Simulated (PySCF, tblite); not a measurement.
# C₆H₁₂GeS: geometry, infrared bands and NMR shifts

Wanted: the infrared bands and NMR shifts of C₆H₁₂GeS (`CSC1=C(C)[CH2][GeH2][CH2]1`), by calculation.

The runs use tblite 0.8.0 and PySCF 2.14.0, with density-fitted response routines of our own; the level of theory stands in each step. All values are computed, except where a source is named. Atoms count from 0, in the outputs and in this text.

### Step 1. The molecule as given

20 atoms, charge 0, multiplicity 1; geometry from: force field or distance geometry start.

Bonds of the start (Å): C0–S1 1.82, S1–C2 1.84, C2–C3 1.30, C3–C4 1.52, C3–C5 1.48, C5–Ge6 1.97, Ge6–C7 1.96, C7–C2 1.46, C0–H8 1.11, C0–H9 1.10, C0–H10 1.11, C4–H11 1.10, C4–H12 1.09, C4–H13 1.10, C5–H14 1.10, C5–H15 1.12, Ge6–H16 1.54, Ge6–H17 1.53, C7–H18 1.11, C7–H19 1.11.

### Step 2. Relaxing the molecule with GFN2-xTB

Job settings and geometry (Å):

```
{"job": {"kind": "relax", "xc": "GFN2-xTB", "basis": "xTB"}, "charge": 0, "multiplicity": 1}
C      3.200100    -0.181700    -0.058100
S      1.834300     0.915500    -0.555500
C      0.239200     0.142200    -0.062700
C     -0.873100     0.758900    -0.326800
C     -0.867500     2.118400    -1.014900
C     -2.157200     0.143000     0.059600
Ge    -1.572400    -1.735300     0.149400
C      0.244200    -1.156100     0.609600
H      2.917900    -1.252800     0.015000
H      3.720200     0.140100     0.861300
H      3.943100    -0.106200    -0.880600
H     -1.836000     2.210400    -1.528700
H     -0.101600     2.165600    -1.783400
H     -0.720900     2.921400    -0.279900
H     -2.956100     0.276900    -0.687100
H     -2.452700     0.507800     1.078500
H     -2.271100    -2.481200     1.302800
H     -1.637500    -2.419600    -1.212000
H      0.359800    -1.088500     1.711900
H      0.982200    -1.868200     0.188800
```

Run with:

```console
$ OMP_NUM_THREADS=1 python probes_run.py task.json out
```

This one command runs all jobs of the session in turn.

The program printed:

```text
step      E/eV     max force
  0    -655.25512    2.889
  1    -655.42969    1.986
  2    -655.49406    0.602
  3    -655.53183    0.508
  4    -655.56697    0.431
  5    -655.58003    0.314
  6    -655.59050    0.210
  7    -655.59933    0.257
  8    -655.60829    0.204
  9    -655.61403    0.148
 10    -655.61733    0.097
 11    -655.61949    0.099
 12    -655.62162    0.106
 13    -655.62374    0.103
 14    -655.62536    0.081
 15    -655.62637    0.065
 16    -655.62716    0.066
 17    -655.62805    0.071
 18    -655.62906    0.081
 19    -655.63012    0.089
 20    -655.63129    0.070
 21    -655.63285    0.116
 22    -655.63539    0.196
 23    -655.63947    0.236
 24    -655.64463    0.234
 25    -655.64904    0.190
 26    -655.65268    0.206
 27    -655.65598    0.232
 28    -655.65939    0.199
 29    -655.66300    0.159
 30    -655.66713    0.182
 31    -655.67187    0.277
 32    -655.67710    0.434
 33    -655.68323    0.334
 34    -655.69153    0.167
 35    -655.69968    0.175
 36    -655.70509    0.227
 37    -655.71198    0.241
 38    -655.71825    0.176
 39    -655.72418    0.182
 40    -655.73114    0.226
 41    -655.73388    0.133
 42    -655.73652    0.115
 43    -655.73871    0.097
 44    -655.74019    0.091
 45    -655.74126    0.105
 46    -655.74216    0.067
 47    -655.74324    0.059
 48    -655.74390    0.065
 49    -655.74450    0.057
 50    -655.74504    0.050
 51    -655.74570    0.059
 52    -655.74643    0.072
 53    -655.74704    0.055
 54    -655.74745    0.050
 55    -655.74778    0.047
 56    -655.74811    0.041
 57    -655.74840    0.048
 58    -655.74861    0.036
 59    -655.74876    0.029
 60    -655.74890    0.034
 61    -655.74907    0.039
 62    -655.74927    0.045
 63    -655.74947    0.038
 64    -655.74965    0.027
 65    -655.74979    0.021
 66    -655.74988    0.019
 67    -655.74995    0.021
 68    -655.75002    0.023
 69    -655.75009    0.020
 70    -655.75016    0.017
 71    -655.75021    0.013
 72    -655.75026    0.014
 73    -655.75031    0.016
 74    -655.75036    0.019
 75    -655.75043    0.021
 76    -655.75051    0.019
 77    -655.75060    0.023
 78    -655.75069    0.021
 79    -655.75076    0.024
 80    -655.75084    0.025
 81    -655.75095    0.031
 82    -655.75109    0.041
 83    -655.75123    0.037
 84    -655.75134    0.020
 85    -655.75142    0.021
 86    -655.75151    0.023
 87    -655.75163    0.034
 88    -655.75181    0.035
 89    -655.75204    0.037
 90    -655.75229    0.035
 91    -655.75258    0.039
 92    -655.75292    0.057
 93    -655.75327    0.051
 94    -655.75362    0.037
 95    -655.75392    0.036
 96    -655.75408    0.050
 97    -655.75432    0.076
 98    -655.75459    0.049
 99    -655.75505    0.038
100    -655.75526    0.028
101    -655.75551    0.034
102    -655.75566    0.033
103    -655.75581    0.028
104    -655.75606    0.031
105    -655.75656    0.039
106    -655.75695    0.039
107    -655.75724    0.040
108    -655.75748    0.040
109    -655.75779    0.043
110    -655.75817    0.057
111    -655.75861    0.051
112    -655.75917    0.046
113    -655.75958    0.049
114    -655.76017    0.046
115    -655.76069    0.039
116    -655.76101    0.031
117    -655.76119    0.027
118    -655.76132    0.029
119    -655.76150    0.028
120    -655.76170    0.031
121    -655.76196    0.035
122    -655.76219    0.040
123    -655.76237    0.025
124    -655.76249    0.028
125    -655.76264    0.023
126    -655.76280    0.029
127    -655.76293    0.024
128    -655.76304    0.024
129    -655.76320    0.026
130    -655.76343    0.027
131    -655.76370    0.029
132    -655.76387    0.039
133    -655.76401    0.036
134    -655.76412    0.034
135    -655.76431    0.026
136    -655.76449    0.025
137    -655.76475    0.034
138    -655.76499    0.034
139    -655.76531    0.038
140    -655.76573    0.052
141    -655.76576    0.107
142    -655.76656    0.080
143    -655.76716    0.054
144    -655.76769    0.039
145    -655.76818    0.129
146    -655.76902    0.051
147    -655.76964    0.048
148    -655.76962    0.200
149    -655.77120    0.057
150    -655.77175    0.049
151    -655.77151    0.185
152    -655.77269    0.044
153    -655.77308    0.049
154    -655.77408    0.082
155    -655.77453    0.061
156    -655.77484    0.051
157    -655.77544    0.043
158    -655.77571    0.043
159    -655.77590    0.035
160    -655.77607    0.050
161    -655.77625    0.037
162    -655.77648    0.035
163    -655.77666    0.033
164    -655.77688    0.040
165    -655.77703    0.042
166    -655.77718    0.035
167    -655.77733    0.033
168    -655.77748    0.027
169    -655.77763    0.038
170    -655.77775    0.032
171    -655.77788    0.031
172    -655.77799    0.027
173    -655.77810    0.030
174    -655.77822    0.030
175    -655.77837    0.036
176    -655.77853    0.037
177    -655.77873    0.032
178    -655.77897    0.035
179    -655.77926    0.042
180    -655.77961    0.039
181    -655.77997    0.037
182    -655.78026    0.034
183    -655.78048    0.031
184    -655.78048    0.066
185    -655.78070    0.018
186    -655.78078    0.019
187    -655.78091    0.028
188    -655.78097    0.023
189    -655.78103    0.013
190    -655.78106    0.011
191    -655.78109    0.013
192    -655.78113    0.015
193    -655.78117    0.014
194    -655.78122    0.014
195    -655.78126    0.011
196    -655.78129    0.011
197    -655.78132    0.009
```

Along the way: (not every step is listed)

| step | energy from step 0 (eV) | largest force (eV/Å) |
| --- | --- | --- |
| 0 | 0.0000 | 2.8889 |
| 1 | -0.1746 | 1.9859 |
| 2 | -0.2389 | 0.6022 |
| 3 | -0.2767 | 0.5076 |
| 4 | -0.3118 | 0.4307 |
| 5 | -0.3249 | 0.3143 |
| 6 | -0.3354 | 0.2104 |
| 7 | -0.3442 | 0.2567 |
| 8 | -0.3532 | 0.2040 |
| 26 | -0.3976 | 0.2062 |
| 44 | -0.4851 | 0.0912 |
| 62 | -0.4941 | 0.0447 |
| 80 | -0.4957 | 0.0253 |
| 98 | -0.4995 | 0.0490 |
| 116 | -0.5059 | 0.0311 |
| 134 | -0.5090 | 0.0336 |
| 152 | -0.5176 | 0.0441 |
| 170 | -0.5226 | 0.0323 |
| 188 | -0.5258 | 0.0226 |
| 192 | -0.5260 | 0.0146 |
| 193 | -0.5260 | 0.0136 |
| 194 | -0.5261 | 0.0136 |
| 195 | -0.5261 | 0.0107 |
| 196 | -0.5262 | 0.0108 |
| 197 | -0.5262 | 0.0093 |

Distances of close pairs at the start and the end, largest changes first:

| bond | before (Å) | after (Å) | change (Å) |
| --- | --- | --- | --- |
| S1–C2 | 1.840 | 1.779 | -0.061 |
| C2–C7 | 1.462 | 1.500 | +0.038 |
| Ge6–H16 | 1.541 | 1.503 | -0.038 |
| C2–C3 | 1.299 | 1.333 | +0.034 |
| C3–C5 | 1.476 | 1.507 | +0.032 |
| C5–H15 | 1.122 | 1.091 | -0.031 |
| C3–C4 | 1.524 | 1.494 | -0.030 |
| C0–H10 | 1.111 | 1.085 | -0.026 |

The next job starts from the end point, and lists it.

### Step 3. Infrared spectrum with GFN2-xTB

Job settings and geometry (Å):

```
{"job": {"kind": "ir", "xc": "GFN2-xTB", "basis": "xTB"}, "charge": 0, "multiplicity": 1}
C      3.084753    -0.223723    -0.288929
S      1.882782     1.069032     0.155441
C      0.339877     0.187054     0.070107
C     -0.770895     0.787828    -0.357988
C     -0.836279     2.192058    -0.863407
C     -2.071128     0.025948    -0.323381
Ge    -1.611322    -1.670120     0.581164
C      0.317972    -1.222683     0.583231
H      2.811820    -0.661194    -1.244431
H      3.134618    -0.981492     0.487238
H      4.041917     0.281077    -0.374077
H     -1.446588     2.240840    -1.764465
H      0.160102     2.569822    -1.079567
H     -1.291750     2.841424    -0.115288
H     -2.437196    -0.128723    -1.340598
H     -2.830994     0.610571     0.197600
H     -2.200052    -1.829614     1.955243
H     -1.949375    -2.920048    -0.185257
H      0.781869    -1.273323     1.569563
H      0.884721    -1.884054    -0.074931
```

The program printed:

```text
mode    cm-1     km/mol
  1      36.0      6.46
  2      50.8      0.68
  3     113.9      0.74
  4     128.2      0.50
  5     174.8      0.70
  6     187.3      0.15
  7     249.2      1.66
  8     270.6      6.15
  9     307.2     10.50
 10     327.1      3.51
 11     396.1     24.99
 12     436.6      1.06
 13     460.2      2.93
 14     524.7      0.26
 15     606.3     94.22
 16     626.1     29.46
 17     660.5      7.87
 18     700.2     51.01
 19     723.2      7.17
 20     750.6     99.21
 21     788.4      7.41
 22     842.1    257.56
 23     921.8     32.59
 24     934.9      1.38
 25     948.7     11.59
 26     994.7     27.63
 27    1003.3     16.71
 28    1093.6      3.16
 29    1100.7      8.43
 30    1109.0      8.51
 31    1166.5      9.32
 32    1183.2     34.65
 33    1246.3      6.92
 34    1312.7      2.22
 35    1403.2      8.57
 36    1438.4      0.55
 37    1443.8      6.52
 38    1454.0      7.92
 39    1461.9      3.20
 40    1470.2      4.34
 41    1481.0      1.28
 42    1690.4      0.80
 43    1945.6    303.01
 44    2013.5    500.32
 45    2935.3     34.59
 46    2940.1     28.65
 47    2961.9      7.47
 48    2965.3     45.16
 49    2990.5     25.13
 50    3011.6     39.55
 51    3027.2      7.79
 52    3033.5     10.90
 53    3040.4     19.60
 54    3056.5      6.22
```

The strongest bands and the atoms that carry them (share of the mass-weighted mode):

| cm⁻¹ | km/mol | atoms |
| --- | --- | --- |
| 606 | 94.2 | H17 44 %, H16 42 % |
| 700 | 51.0 | C5 21 %, C7 21 %, C4 20 % |
| 751 | 99.2 | C5 22 %, H14 20 %, H15 20 % |
| 842 | 257.6 | H17 49 %, H16 48 % |
| 1946 | 303.0 | H17 56 %, H16 43 % |
| 2014 | 500.3 | H16 56 %, H17 42 % |
| 2965 | 45.2 | H18 52 %, H19 20 %, H15 17 % |
| 3012 | 39.5 | H11 79 %, H13 16 % |

### Step 4. Shielding tensors: PBE0/pcSseg-1

Same as in step 3 but for these lines:

```diff
@@ -1,2 +1,2 @@
-{"job": {"kind": "ir", "xc": "GFN2-xTB", "basis": "xTB"}, "charge": 0, "multiplicity": 1}
+{"job": {"kind": "nmr", "xc": "PBE0", "basis": "pcSseg-1"}, "charge": 0, "multiplicity": 1}
 C      3.084753    -0.223723    -0.288929
```

With the program's defaults for keys left out, this is: GIAO PBE0/pcSseg-1 NMR shielding, non-relativistic, gas phase.

The program printed:

```text
coarse grid: 74480 points
cycle   1  E = -2709.9996832256  dE =  2.283e-01  |g| = 9.238e-01  |ddm| = 4.281e+00
cycle   2  E = -2709.9653068321  dE =  3.438e-02  |g| = 9.614e-01  |ddm| = 1.180e+00
cycle   3  E = -2710.0809399796  dE = -1.156e-01  |g| = 1.189e-01  |ddm| = 7.811e-01
cycle   4  E = -2710.0834388362  dE = -2.499e-03  |g| = 6.119e-02  |ddm| = 2.067e-01
cycle   5  E = -2710.0843557703  dE = -9.169e-04  |g| = 1.183e-02  |ddm| = 7.604e-02
cycle   6  E = -2710.0843860870  dE = -3.032e-05  |g| = 4.871e-03  |ddm| = 1.953e-02
cycle   7  E = -2710.0843917228  dE = -5.636e-06  |g| = 1.088e-03  |ddm| = 6.312e-03
final grid: 156496 points
cycle   8  E = -2710.0844317548  dE =  2.250e-07  |g| = 1.563e-03  |ddm| = 4.708e-03
cycle   9  E = -2710.0844306814  dE =  1.073e-06  |g| = 2.592e-03  |ddm| = 5.069e-03
cycle  10  E = -2710.0844323532  dE = -1.672e-06  |g| = 2.559e-04  |ddm| = 3.119e-03
cycle  11  E = -2710.0844323690  dE = -1.572e-08  |g| = 4.966e-05  |ddm| = 3.540e-04
cycle  12  E = -2710.0844323696  dE = -5.948e-10  |g| = 8.998e-06  |ddm| = 6.967e-05
converged SCF energy = -2710.0844323696

GIAO shielding tensors (ppm)
atom      isotropic    diamagn.    paramagn.     s11        s22        s33       span
  0 C      166.246     251.867     -85.621    153.235    160.754    184.749     31.513
  1 S      498.466    1058.313    -559.847    326.694    464.828    703.877    377.184
  2 C       47.840     263.204    -215.363    -39.179     74.510    108.191    147.370
  3 C       44.941     261.417    -216.476    -54.257     53.887    135.193    189.450
  4 C      164.346     245.840     -81.494    149.508    157.340    186.190     36.682
  5 C      162.528     251.978     -89.450    138.053    154.456    195.076     57.022
  6 Ge    1472.202    2754.331   -1282.129   1379.625   1455.138   1581.843    202.219
  7 C      165.169     251.611     -86.442    142.622    159.944    192.940     50.319
  8 H       29.651      31.265      -1.615     24.801     27.663     36.488     11.688
  9 H       29.133      30.918      -1.785     24.061     28.255     35.084     11.022
 10 H       29.784      28.790       0.994     24.637     26.597     38.119     13.482
 11 H       30.053      28.952       1.101     25.260     28.445     36.454     11.194
 12 H       28.699      30.750      -2.052     22.506     31.003     32.588     10.081
 13 H       30.077      28.769       1.308     26.333     27.265     36.634     10.301
 14 H       29.706      30.831      -1.125     24.616     27.933     36.568     11.953
 15 H       29.793      30.664      -0.871     24.162     28.520     36.696     12.535
 16 H       27.543      29.080      -1.538     21.119     21.639     39.870     18.751
 17 H       27.463      29.060      -1.597     21.104     21.567     39.718     18.615
 18 H       29.824      31.596      -1.772     23.774     29.630     36.067     12.293
 19 H       29.525      32.517      -2.993     22.869     30.232     35.473     12.605
```

Run time: 59 s. Hardware: 1 thread of Arm Neoverse V1, shared host; peak memory 0.97 GiB.

The references, computed at this level on geometries of the same kind, shield at (ppm): ¹H TMS 31.72, ¹³C TMS 186.9, ³³S CS2 504, ⁷³Ge GeMe4 1331. Their shielding less the atom's gives the shift. The references are single molecules in the gas phase. Atoms listed in one row are averaged.

| atoms | environment | σ (ppm) | δ (ppm) |
| --- | --- | --- | --- |
| C3 | fully substituted alkene carbon | 44.9 | 142.0 |
| C2 | fully substituted alkene carbon | 47.8 | 139.1 |
| C5 | allylic sp3 CH2 bonded to Ge | 162.5 | 24.4 |
| C4 | allylic methyl carbon | 164.3 | 22.6 |
| C7 | allylic sp3 CH2 bonded to Ge | 165.2 | 21.8 |
| C0 | methyl carbon bonded to S | 166.2 | 20.7 |
| H16, H17 | hydrogen on a germanium bonded to 2 C, in a 5-membered ring | 27.50 | 4.21 |
| H8, H9, H10 | hydrogen on a methyl carbon bonded to S | 29.52 | 2.19 |
| H11, H12, H13 | hydrogen on an allylic methyl carbon | 29.61 | 2.11 |
| H18, H19 | hydrogen on an allylic sp3 CH2 bonded to Ge | 29.67 | 2.04 |
| H14, H15 | hydrogen on an allylic sp3 CH2 bonded to Ge | 29.75 | 1.97 |
| S1 | sulfide sulfur | 498 | 5 |
| Ge6 | germanium bonded to 2 C, 2 H, in a 5-membered ring | 1472 | -141 |

The run also stored atomic charges by several schemes (e):

| atoms | Mulliken | IAO | Hirshfeld | ESP fit |
| --- | --- | --- | --- | --- |
| C0 | -0.38 | -0.50 | -0.12 | -0.45 |
| S1 | 0.02 | 0.11 | 0.01 | -0.16 |
| C2 | -0.31 | -0.13 | -0.04 | -0.05 |
| C3 | -0.29 | 0.00 | -0.01 | 0.26 |
| C4 | -0.14 | -0.43 | -0.13 | -0.50 |
| C5 | -0.40 | -0.51 | -0.15 | -0.31 |
| Ge6 | 0.49 | 0.63 | 0.34 | 0.30 |
| C7 | -0.39 | -0.51 | -0.16 | -0.38 |

Mayer bond orders: C0–S1 0.99, S1–C2 1.07, C2–C3 1.73, C3–C4 1.11, C3–C5 1.02, C5–Ge6 0.94, Ge6–C7 0.92, C7–C2 1.00.

Ring of atoms C2, C3, C5, Ge6, C7: NICS(0) -2.9, NICS(1) -3.1, NICS(1)zz 0.0 ppm (means of both faces).

### Step 5. Outcome

| quantity | value |
| --- | --- |
| strongest single infrared mode (GFN2-xTB) | 2014 cm⁻¹, 500 km/mol |
| zero-point energy (GFN2-xTB) | 97.4 kcal/mol |
| ¹³C shifts against TMS (PBE0/pcSseg-1) | 142.0, 139.1, 24.4, 22.6, 21.8, 20.7 ppm |
| ¹H shifts against TMS (PBE0/pcSseg-1, means over atoms taken as alike) | 4.21, 2.19, 2.11, 2.04, 1.97 ppm |
| ³³S shifts against CS2 (PBE0/pcSseg-1) | 5 ppm |
| ⁷³Ge shifts against GeMe4 (PBE0/pcSseg-1) | -141 ppm |

Relaxing lowered the energy by 0.526 eV in 197 steps; the close pair that moved most is S1–C2, from 1.840 to 1.779 Å. No mode is imaginary among the 54: a minimum at this level. The strongest single mode, at 2014 cm⁻¹, moves mainly H16 and H17. GFN2-xTB is a fitted tight-binding method: band positions and strengths are rough. Its intensities can rank the bands wrongly. At PBE0/pcSseg-1: The widest tensor belongs to S1: span 377 ppm, with a paramagnetic part of -560 ppm. Spin-orbit coupling is left out, which matters for shieldings and couplings at and beside the heavy atoms.
